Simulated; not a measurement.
# SiGeNH (quintet): trial inputs and their diagnosis

1 input is run for SiGeNH (quintet) as typed; the log has to tell whether the result can be used and what must change.

The runs use an electronic-structure code, Gaussian basis; the settings change from run to run.

34 further runs of the same task are left out: 1 for a known fault of the program, 14 that didn't finish, 19 set aside as unsound or not needed. Runs told in other sessions of the task aren't counted.

### Step 1. What is computed

The geometry is a PBE0/def2-TZVP stationary point (not a proven minimum) of the parent state, kept for this charge and spin. No spin-orbit coupling is included. The filled d shell of Ge may be among the frozen orbitals whatever the setting's name suggests.

4 atoms, charge 0, spin multiplicity 5.

Atoms are counted from 1 here; the program's logs count them from 0.

Bond lengths: Ge1–N3 1.711 Å, Si2–N3 1.641 Å, Si2–H4 1.501 Å. Angles: N3–Si2–H4 119.0°, Ge1–N3–Si2 173.2°.

### Step 2. Try 1

Contents of in.yaml:

```yaml
crystal:
  periodic: [false, false, false]
  atoms:
    - {symbol: Ge, position_ang: [-0.000006, 0.261120, 2.312170]}
    - {symbol: Si, position_ang: [-0.000010, 0.377396, -1.032021]}
    - {symbol: N, position_ang: [0.000040, 0.221404, 0.601446]}
    - {symbol: H, position_ang: [-0.000024, -0.859920, -1.881595]}
basis:
  gaussian: {orbitals: cc-pVDZ}
correlation: {active_space: {window: {electrons: 6, orbitals: 6}}}
magnetization: {spin_polarized: true, initial_magnetization: 4}
```

On the command line:

```sh
dft run in.yaml --threads 1 --pin off --events-out ev --progress --plain --max-ram 2393MiB
```

The log of the run:

```text
Error: invalid value for `correlation.active_space`: it starts from restricted Hartree–Fock orbitals; set hamiltonian.xc: hf without magnetization.spin_polarized
```

It took 0.03 s on 1 thread of Arm Neoverse V1, shared host.

What is wrong: The run was refused. An active space is asked on unrestricted orbitals. Fix: drop spin_polarized: true.

### Step 3. How the runs ended

```tsv
try	level	ended	cause	time
1	CASSCF(6,6)/cc-pVDZ	refused	an active space is asked on unrestricted orbitals	0.03 s
```

1 refused.
